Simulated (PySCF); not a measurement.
# C3H7AlClN: core binding energies at several levels of theory, part 3 of 4

PySCF 2.14.0. Atoms count from 0. The steps go on from the part before.

### Step 7. Core holes by ΔSCF: HF, X2C

Job settings and geometry (Å):

```
{"job": {"kind": "xps", "xc": "HF"}, "charge": 0, "multiplicity": 1}
C     -2.198673     0.522678    -0.419082
C     -1.437641    -0.702148     0.089788
C     -0.001123    -0.548410    -0.043619
N      1.131549    -0.379321    -0.162045
Al     3.099636     0.084349    -0.255484
Cl     2.875412     1.919427    -1.355445
H     -1.992612     0.704057    -1.482881
H     -3.277449     0.356984    -0.297067
H     -1.919516     1.423974     0.143837
H     -1.723335    -1.613990    -0.459764
H     -1.646632    -0.894447     1.154932
H      3.414749     0.255176     1.296739
H      3.683390    -1.144171    -1.081636
```

With the program's defaults for keys left out, this is: delta-SCF UKS HF, pcX-2 on the ionised atom, pcseg-1 elsewhere, spin-free X2C.

The log of the run:

```text
ground state, core basis on atom 0 (C), 158 functions
  cycle   1  E = -875.17041349  |g| = 5.74e-01
  cycle   2  E = -875.25474033  |g| = 3.77e-01
  cycle   3  E = -875.28476779  |g| = 9.89e-02
  cycle   4  E = -875.28754270  |g| = 3.13e-02
  cycle   5  E = -875.28782994  |g| = 4.55e-03
  cycle   6  E = -875.28784030  |g| = 1.53e-03
  cycle   7  E = -875.28784116  |g| = 3.97e-04
  E(ground) = -875.28784116 Eh
hole in C 1s of atom 0
  cycle   1  E = -863.99889212  |g| = 1.49e+00
  cycle   2  E = -864.36486028  |g| = 7.35e-01
  cycle   3  E = -864.54005475  |g| = 1.02e-01
  cycle   4  E = -864.54430749  |g| = 3.19e-02
  cycle   5  E = -864.54489595  |g| = 1.79e-02
  cycle   6  E = -864.54536213  |g| = 9.75e-03
  cycle   7  E = -864.54560063  |g| = 3.38e-03
  cycle   8  E = -864.54562740  |g| = 1.36e-03
  cycle   9  E = -864.54563201  |g| = 9.73e-04
  cycle  10  E = -864.54563531  |g| = 8.84e-04
  cycle  11  E = -864.54564062  |g| = 7.80e-04
  cycle  12  E = -864.54565026  |g| = 5.87e-04
  cycle  13  E = -864.54565598  |g| = 4.44e-04
  E(ion) = -864.54565598 Eh   <S^2> = 0.7880   hole on atom = 1.000   binding energy = 292.310 eV
ground state, core basis on atom 1 (C), 158 functions
  cycle   1  E = -875.29019089  |g| = 2.68e-02
  cycle   2  E = -875.29026664  |g| = 5.00e-03
  cycle   3  E = -875.29027030  |g| = 3.33e-03
  cycle   4  E = -875.29027275  |g| = 6.63e-04
  cycle   5  E = -875.29027286  |g| = 1.48e-04
  E(ground) = -875.29027286 Eh
hole in C 1s of atom 1
  cycle   1  E = -863.95188619  |g| = 1.49e+00
  cycle   2  E = -864.29691915  |g| = 7.63e-01
  cycle   3  E = -864.48649431  |g| = 1.59e-01
  cycle   4  E = -864.49499272  |g| = 7.65e-02
  cycle   5  E = -864.49756423  |g| = 1.69e-02
  cycle   6  E = -864.49798769  |g| = 9.86e-03
  cycle   7  E = -864.49822537  |g| = 4.27e-03
  cycle   8  E = -864.49827919  |g| = 2.56e-03
  cycle   9  E = -864.49830062  |g| = 2.37e-03
  cycle  10  E = -864.49833269  |g| = 2.22e-03
  cycle  11  E = -864.49843800  |g| = 1.66e-03
  cycle  12  E = -864.49853253  |g| = 7.44e-04
  cycle  13  E = -864.49853785  |g| = 3.58e-04
  E(ion) = -864.49853785 Eh   <S^2> = 0.8125   hole on atom = 1.000   binding energy = 293.658 eV
ground state, core basis on atom 2 (C), 158 functions
  cycle   1  E = -875.29470401  |g| = 3.26e-02
  cycle   2  E = -875.29484409  |g| = 6.48e-03
  cycle   3  E = -875.29485282  |g| = 3.81e-03
  cycle   4  E = -875.29485573  |g| = 8.68e-04
  cycle   5  E = -875.29485594  |g| = 3.02e-04
  E(ground) = -875.29485594 Eh
hole in C 1s of atom 2
  cycle   1  E = -863.92172807  |g| = 1.49e+00
  cycle   2  E = -864.06261993  |g| = 1.05e+00
  cycle   3  E = -864.42509131  |g| = 2.85e-01
  cycle   4  E = -864.45659721  |g| = 8.06e-02
  cycle   5  E = -864.46054305  |g| = 3.18e-02
  cycle   6  E = -864.46312620  |g| = 3.00e-02
  cycle   7  E = -864.46542242  |g| = 2.97e-02
  cycle   8  E = -864.46729131  |g| = 2.95e-02
  cycle   9  E = -864.47731897  |g| = 3.70e-02
  cycle  10  E = -864.48040605  |g| = 9.29e-03
  cycle  11  E = -864.48094699  |g| = 1.58e-03
  cycle  12  E = -864.48095294  |g| = 6.49e-04
  cycle  13  E = -864.48095478  |g| = 1.82e-04
  E(ion) = -864.48095478 Eh   <S^2> = 1.3879   hole on atom = 1.000   binding energy = 294.261 eV
ground state, core basis on atom 3 (N), 158 functions
  cycle   1  E = -875.30345746  |g| = 3.43e-02
  cycle   2  E = -875.30356641  |g| = 1.66e-02
  cycle   3  E = -875.30361342  |g| = 7.42e-03
  cycle   4  E = -875.30362473  |g| = 3.78e-04
  E(ground) = -875.30362473 Eh
hole in N 1s of atom 3
  cycle   1  E = -859.64759725  |g| = 1.84e+00
  cycle   2  E = -859.95391066  |g| = 1.17e+00
  cycle   3  E = -860.33251673  |g| = 1.95e-01
  cycle   4  E = -860.34691848  |g| = 5.01e-02
  cycle   5  E = -860.34854916  |g| = 2.34e-02
  cycle   6  E = -860.34995452  |g| = 1.64e-02
  cycle   7  E = -860.35116325  |g| = 1.02e-02
  cycle   8  E = -860.35161692  |g| = 4.26e-03
  cycle   9  E = -860.35166696  |g| = 8.72e-04
  cycle  10  E = -860.35166846  |g| = 3.49e-04
  E(ion) = -860.35166846 Eh   <S^2> = 0.8747   hole on atom = 1.000   binding energy = 406.863 eV
ground state, core basis on atom 4 (Al), 169 functions
  cycle   1  E = -875.33510978  |g| = 6.74e-02
  cycle   2  E = -875.33537581  |g| = 1.72e-02
  cycle   3  E = -875.33540700  |g| = 1.24e-02
  cycle   4  E = -875.33543897  |g| = 1.08e-03
  cycle   5  E = -875.33543940  |g| = 3.03e-04
  E(ground) = -875.33543940 Eh
hole in Al 1s of atom 4
  cycle   1  E = -816.75929909  |g| = 3.96e+00
  cycle   2  E = -817.65630632  |g| = 9.66e-01
  cycle   3  E = -817.74453749  |g| = 1.12e-01
  cycle   4  E = -817.74775462  |g| = 6.80e-02
  cycle   5  E = -817.74971925  |g| = 8.51e-03
  cycle   6  E = -817.74976838  |g| = 3.24e-03
  cycle   7  E = -817.74978222  |g| = 1.35e-03
  cycle   8  E = -817.74978720  |g| = 6.11e-04
  cycle   9  E = -817.74978840  |g| = 2.45e-04
  E(ion) = -817.74978840 Eh   <S^2> = 0.7541   hole on atom = 1.000   binding energy = 1566.985 eV
hole in Al 2p of atom 4
  cycle   1  E = -872.15320475  |g| = 1.07e+00
  cycle   2  E = -872.39424989  |g| = 3.56e-01
  cycle   3  E = -872.41961704  |g| = 7.31e-02
  cycle   4  E = -872.42153444  |g| = 3.49e-02
  cycle   5  E = -872.42207575  |g| = 5.62e-03
  cycle   6  E = -872.42210800  |g| = 2.52e-03
  cycle   7  E = -872.42211943  |g| = 1.18e-03
  cycle   8  E = -872.42212337  |g| = 6.59e-04
  cycle   9  E = -872.42212486  |g| = 4.91e-04
  E(ion) = -872.42212486 Eh   <S^2> = 0.7537   hole on atom = 1.003   binding energy = 79.275 eV
  2p3/2 = 79.105 eV   2p1/2 = 79.507 eV
ground state, core basis on atom 5 (Cl), 169 functions
  cycle   1  E = -875.47028539  |g| = 1.15e-01
  cycle   2  E = -875.47045874  |g| = 9.44e-03
  cycle   3  E = -875.47046580  |g| = 3.22e-03
  cycle   4  E = -875.47046741  |g| = 1.51e-03
  cycle   5  E = -875.47046795  |g| = 3.47e-04
  E(ground) = -875.47046795 Eh
hole in Cl 1s of atom 5
  cycle   1  E = -770.32997196  |g| = 5.42e+00
  cycle   2  E = -771.43881074  |g| = 1.14e+00
  cycle   3  E = -771.54686303  |g| = 9.67e-02
  cycle   4  E = -771.54830023  |g| = 1.58e-02
  cycle   5  E = -771.54837295  |g| = 7.97e-03
  cycle   6  E = -771.54840396  |g| = 1.98e-03
  cycle   7  E = -771.54840734  |g| = 5.31e-04
  cycle   8  E = -771.54840778  |g| = 1.67e-04
  E(ion) = -771.54840778 Eh   <S^2> = 0.7526   hole on atom = 1.000   binding energy = 2827.863 eV
hole in Cl 2p of atom 5
  cycle   1  E = -867.51061613  |g| = 1.63e+00
  cycle   2  E = -867.91832922  |g| = 5.50e-01
  cycle   3  E = -867.96030685  |g| = 2.91e-02
  cycle   4  E = -867.96068047  |g| = 1.54e-02
  cycle   5  E = -867.96078358  |g| = 6.34e-03
  cycle   6  E = -867.96081568  |g| = 1.93e-03
  cycle   7  E = -867.96082056  |g| = 4.92e-04
  E(ion) = -867.96082056 Eh   <S^2> = 0.7566   hole on atom = 1.001   binding energy = 204.348 eV
  2p3/2 = 203.802 eV   2p1/2 = 205.408 eV
```

Wall time 58 s (1 thread of Arm Neoverse V1, shared host); peak memory 0.66 GiB.

Binding energies by hole, beside the orbital energy of the ground state; the difference holds orbital relaxation and, for a density functional, its self-interaction error:

```csv
hole,stands for,environment,ΔSCF (eV; 2p as the shell's mean),−ε (eV),⟨S²⟩
C1s on C0,C0,methyl carbon,292.31,307.2,0.788
C1s on C1,C1,sp3 CH2 α to a nitrile,293.66,308.5,0.812
C1s on C2,C2,nitrilium-type carbon,294.26 (doubtful),309.5,1.388
N1s on N3,N3,donor nitrogen of a Lewis adduct,406.86 (doubtful),426.0,0.875
Al1s on Al4,Al4,"aluminium bonded to Cl, N, 2 H",1566.99,1593.9,0.754
Al2p on Al4,Al4,"aluminium bonded to Cl, N, 2 H",79.24,86.6,0.754
Cl1s on Cl5,Cl5,chlorine bonded to Al,2827.86,2861.0,0.753
Cl2p on Cl5,Cl5,chlorine bonded to Al,204.34,216.6,0.757
```

Doubtful: the ion did not converge, its hole moved, or its ⟨S²⟩ is well above 0.75.

With the spin-orbit splitting: Al4 2p3/2 79.11, 2p1/2 79.51 eV; Cl5 2p3/2 203.80, 2p1/2 205.41 eV. The table gives each 2p level as the mean over the whole 2p shell (two parts 2p3/2, one part 2p1/2), which differs a little from the single hole in the log.

### Step 8. X-ray photoelectron lines: SCAN, X2C

Settings changed since step 7:

```diff
@@ -1,2 +1,2 @@
-{"job": {"kind": "xps", "xc": "HF"}, "charge": 0, "multiplicity": 1}
+{"job": {"kind": "xps", "basis": "pcX-1"}, "charge": 0, "multiplicity": 1}
 C     -2.198673     0.522678    -0.419082
```

With the program's defaults for keys left out, this is: delta-SCF UKS SCAN, pcX-1 on the ionised atom, pcseg-1 elsewhere, spin-free X2C.

The log of the run:

```text
ground state, core basis on atom 0 (C), 137 functions
  cycle   1  E = -877.52203071  |g| = 4.89e-01
  cycle   2  E = -877.37980610  |g| = 9.36e-01
  cycle   3  E = -877.57097561  |g| = 2.88e-01
  cycle   4  E = -877.59043236  |g| = 5.41e-02
  cycle   5  E = -877.59119684  |g| = 1.07e-02
  cycle   6  E = -877.59122652  |g| = 3.15e-03
  cycle   7  E = -877.59122999  |g| = 9.72e-04
  cycle   8  E = -877.59122869  |g| = 2.75e-04
  E(ground) = -877.63583613 Eh
hole in C 1s of atom 0
  cycle   1  E = -866.29640805  |g| = 1.50e+00
  cycle   2  E = -851.72525706  |g| = 4.18e+00
  cycle   3  E = -866.52036347  |g| = 7.47e-01
  cycle   4  E = -866.46257161  |g| = 8.84e-01
  cycle   5  E = -866.81825292  |g| = 2.56e-01
  cycle   6  E = -866.84623585  |g| = 8.52e-02
  cycle   7  E = -866.85027882  |g| = 1.86e-02
  cycle   8  E = -866.85049736  |g| = 5.46e-03
  cycle   9  E = -866.85051617  |g| = 2.12e-03
  cycle  10  E = -866.85051924  |g| = 1.03e-03
  cycle  11  E = -866.85052123  |g| = 3.69e-04
  E(ion) = -866.89437159 Eh   <S^2> = 0.7674   hole on atom = 1.000   binding energy = 292.290 eV
ground state, core basis on atom 1 (C), 137 functions
  cycle   1  E = -877.59139909  |g| = 4.64e-02
  cycle   2  E = -877.59111829  |g| = 5.55e-02
  cycle   3  E = -877.59187948  |g| = 3.63e-03
  cycle   4  E = -877.59187142  |g| = 6.52e-03
  cycle   5  E = -877.59188038  |g| = 7.99e-04
  cycle   6  E = -877.59188311  |g| = 1.88e-04
  E(ground) = -877.63650047 Eh
hole in C 1s of atom 1
  cycle   1  E = -866.24809489  |g| = 1.50e+00
  cycle   2  E = -851.85123705  |g| = 4.41e+00
  cycle   3  E = -866.39943021  |g| = 8.21e-01
  cycle   4  E = -866.43473209  |g| = 8.93e-01
  cycle   5  E = -866.53217678  |g| = 6.00e-01
  cycle   6  E = -866.79933781  |g| = 8.82e-02
  cycle   7  E = -866.80292915  |g| = 4.96e-02
  cycle   8  E = -866.80442041  |g| = 1.27e-02
  cycle   9  E = -866.80451974  |g| = 4.86e-03
  cycle  10  E = -866.80454395  |g| = 2.24e-03
  cycle  11  E = -866.80455441  |g| = 1.24e-03
  cycle  12  E = -866.80455743  |g| = 8.97e-04
  cycle  13  E = -866.80455901  |g| = 4.13e-04
  E(ion) = -866.84862281 Eh   <S^2> = 0.7699   hole on atom = 1.000   binding energy = 293.553 eV
ground state, core basis on atom 2 (C), 137 functions
  cycle   1  E = -877.59017216  |g| = 4.96e-02
  cycle   2  E = -877.58895829  |g| = 8.86e-02
  cycle   3  E = -877.59049398  |g| = 2.97e-02
  cycle   4  E = -877.59069529  |g| = 4.66e-03
  cycle   5  E = -877.59069978  |g| = 8.55e-04
  cycle   6  E = -877.59070072  |g| = 2.65e-04
  E(ground) = -877.63688554 Eh
hole in C 1s of atom 2
  cycle   1  E = -866.22666169  |g| = 1.50e+00
  cycle   2  E = -859.34194408  |g| = 3.14e+00
  cycle   3  E = -866.26587333  |g| = 9.10e-01
  cycle   4  E = -866.43642039  |g| = 8.95e-01
  cycle   5  E = -866.09381651  |g| = 9.87e-01
  cycle   6  E = -866.77462171  |g| = 1.95e-01
  cycle   7  E = -866.76794440  |g| = 1.99e-01
  cycle   8  E = -866.79606882  |g| = 4.06e-02
  cycle   9  E = -866.79709645  |g| = 2.92e-02
  cycle  10  E = -866.79793415  |g| = 7.43e-03
  cycle  11  E = -866.79800507  |g| = 4.24e-03
  cycle  12  E = -866.79803675  |g| = 2.93e-03
  cycle  13  E = -866.79804877  |g| = 9.91e-04
  cycle  14  E = -866.79805034  |g| = 3.76e-04
  E(ion) = -866.84278804 Eh   <S^2> = 0.9362   hole on atom = 1.000   binding energy = 293.722 eV
ground state, core basis on atom 3 (N), 137 functions
  cycle   1  E = -877.59454938  |g| = 7.72e-02
  cycle   2  E = -877.58604517  |g| = 2.11e-01
  cycle   3  E = -877.59567228  |g| = 1.16e-02
  cycle   4  E = -877.59570134  |g| = 4.93e-03
  cycle   5  E = -877.59570662  |g| = 6.59e-04
  cycle   6  E = -877.59570725  |g| = 1.85e-04
  E(ground) = -877.63863078 Eh
hole in N 1s of atom 3
  cycle   1  E = -861.93366676  |g| = 1.85e+00
  cycle   2  E = -856.65793750  |g| = 2.79e+00
  cycle   3  E = -861.79324463  |g| = 1.09e+00
  cycle   4  E = -862.50373825  |g| = 5.77e-01
  cycle   5  E = -862.60584407  |g| = 2.84e-01
  cycle   6  E = -862.11474051  |g| = 7.36e-01
  cycle   7  E = -862.63525748  |g| = 7.87e-02
  cycle   8  E = -862.64192578  |g| = 1.25e-02
  cycle   9  E = -862.64203959  |g| = 9.22e-03
  cycle  10  E = -862.64215170  |g| = 4.12e-03
  cycle  11  E = -862.64222543  |g| = 4.33e-03
  cycle  12  E = -862.64231565  |g| = 3.07e-03
  cycle  13  E = -862.64236899  |g| = 2.81e-03
  cycle  14  E = -862.64245480  |g| = 2.44e-03
  cycle  15  E = -862.64246749  |g| = 4.10e-03
  cycle  16  E = -862.64247769  |g| = 2.03e-03
  cycle  17  E = -862.64248356  |g| = 1.64e-03
  cycle  18  E = -862.64248679  |g| = 6.84e-04
  cycle  19  E = -862.64248787  |g| = 3.24e-04
  E(ion) = -862.68553769 Eh   <S^2> = 0.8367   hole on atom = 1.000   binding energy = 406.894 eV
ground state, core basis on atom 4 (Al), 149 functions
  cycle   1  E = -877.66800325  |g| = 1.61e-01
  cycle   2  E = -877.66535064  |g| = 1.24e-01
  cycle   3  E = -877.66282744  |g| = 1.58e-01
  cycle   4  E = -877.66854728  |g| = 1.25e-02
  cycle   5  E = -877.66856701  |g| = 1.97e-03
  cycle   6  E = -877.66856748  |g| = 2.85e-04
  E(ground) = -877.67599821 Eh
hole in Al 1s of atom 4
  cycle   1  E = -819.09589020  |g| = 3.97e+00
  cycle   2  E = -819.30479964  |g| = 1.96e+00
  cycle   3  E = -819.58122080  |g| = 9.60e-01
  cycle   4  E = -819.91541398  |g| = 6.27e-01
  cycle   5  E = -820.07402371  |g| = 2.02e-01
  cycle   6  E = -820.09761597  |g| = 3.23e-02
  cycle   7  E = -820.09826966  |g| = 1.12e-02
  cycle   8  E = -820.09836035  |g| = 2.78e-03
  cycle   9  E = -820.09836428  |g| = 7.58e-04
  cycle  10  E = -820.09836453  |g| = 2.48e-04
  E(ion) = -820.10897316 Eh   <S^2> = 0.7519   hole on atom = 1.000   binding energy = 1566.479 eV
hole in Al 2p of atom 4
  cycle   1  E = -874.43396087  |g| = 1.07e+00
  cycle   2  E = -874.34941008  |g| = 9.63e-01
  cycle   3  E = -874.57460958  |g| = 5.16e-01
  cycle   4  E = -874.69467761  |g| = 1.91e-01
  cycle   5  E = -874.70854711  |g| = 7.36e-02
  cycle   6  E = -874.71180485  |g| = 1.04e-02
  cycle   7  E = -874.71187588  |g| = 3.71e-03
  cycle   8  E = -874.71188564  |g| = 8.78e-04
  cycle   9  E = -874.71188732  |g| = 3.09e-04
  E(ion) = -874.72643030 Eh   <S^2> = 0.7511   hole on atom = 1.003   binding energy = 80.262 eV
  2p3/2 = 79.909 eV   2p1/2 = 80.404 eV
ground state, core basis on atom 5 (Cl), 149 functions
  cycle   1  E = -877.77215304  |g| = 3.14e-01
  cycle   2  E = -877.77218883  |g| = 3.77e-02
  cycle   3  E = -877.77116961  |g| = 7.33e-02
  cycle   4  E = -877.77240301  |g| = 1.58e-02
  cycle   5  E = -877.77245449  |g| = 5.49e-03
  cycle   6  E = -877.77246220  |g| = 5.96e-04
  cycle   7  E = -877.77246196  |g| = 1.09e-04
  E(ground) = -877.79997820 Eh
hole in Cl 1s of atom 5
  cycle   1  E = -772.63249419  |g| = 5.47e+00
  cycle   2  E = -773.36286153  |g| = 2.02e+00
  cycle   3  E = -773.76918949  |g| = 5.40e-01
  cycle   4  E = -773.79999882  |g| = 4.02e-01
  cycle   5  E = -773.86702478  |g| = 1.31e-01
  cycle   6  E = -773.87449586  |g| = 1.47e-02
  cycle   7  E = -773.87456301  |g| = 5.72e-03
  cycle   8  E = -773.87457679  |g| = 2.06e-03
  cycle   9  E = -773.87457921  |g| = 4.60e-04
  E(ion) = -773.91203475 Eh   <S^2> = 0.7520   hole on atom = 1.000   binding energy = 2826.935 eV
hole in Cl 2p of atom 5
  cycle   1  E = -869.76806217  |g| = 1.70e+00
  cycle   2  E = -869.95050587  |g| = 1.10e+00
  cycle   3  E = -870.20983717  |g| = 1.92e-01
  cycle   4  E = -870.19220303  |g| = 2.75e-01
  cycle   5  E = -870.22688881  |g| = 2.14e-02
  cycle   6  E = -870.22714706  |g| = 4.23e-03
  cycle   7  E = -870.22715737  |g| = 1.96e-03
  cycle   8  E = -870.22715912  |g| = 5.39e-04
  cycle   9  E = -870.22715917  |g| = 1.46e-04
  E(ion) = -870.26583259 Eh   <S^2> = 0.7515   hole on atom = 1.001   binding energy = 205.015 eV
  2p3/2 = 204.434 eV   2p1/2 = 206.075 eV
```

Run time: 48 s. Hardware: 1 thread of Arm Neoverse V1, shared host; peak memory 0.54 GiB.

Binding energies by hole, beside the orbital energy of the ground state; the difference holds orbital relaxation and, for a density functional, its self-interaction error:

```csv
hole,stands for,environment,ΔSCF (eV; 2p as the shell's mean),−ε (eV),⟨S²⟩
C1s on C0,C0,methyl carbon,292.29,275.0,0.767
C1s on C1,C1,sp3 CH2 α to a nitrile,293.55,276.3,0.770
C1s on C2,C2,nitrilium-type carbon,293.72 (doubtful),276.8,0.936
N1s on N3,N3,donor nitrogen of a Lewis adduct,406.89,388.0,0.837
Al1s on Al4,Al4,"aluminium bonded to Cl, N, 2 H",1566.48,1517.8,0.752
Al2p on Al4,Al4,"aluminium bonded to Cl, N, 2 H",80.07,70.3,0.751
Cl1s on Cl5,Cl5,chlorine bonded to Al,2826.93,2762.1,0.752
Cl2p on Cl5,Cl5,chlorine bonded to Al,204.98,191.8,0.752
```

Doubtful: the ion did not converge, its hole moved, or its ⟨S²⟩ is well above 0.75. Rows just under that mark are hardly safer.

With the spin-orbit splitting: Al4 2p3/2 79.91, 2p1/2 80.40 eV; Cl5 2p3/2 204.43, 2p1/2 206.08 eV. The table gives each 2p level as the mean over the whole 2p shell (two parts 2p3/2, one part 2p1/2), which differs a little from the single hole in the log.

(Part 3 of 4 ends here.)
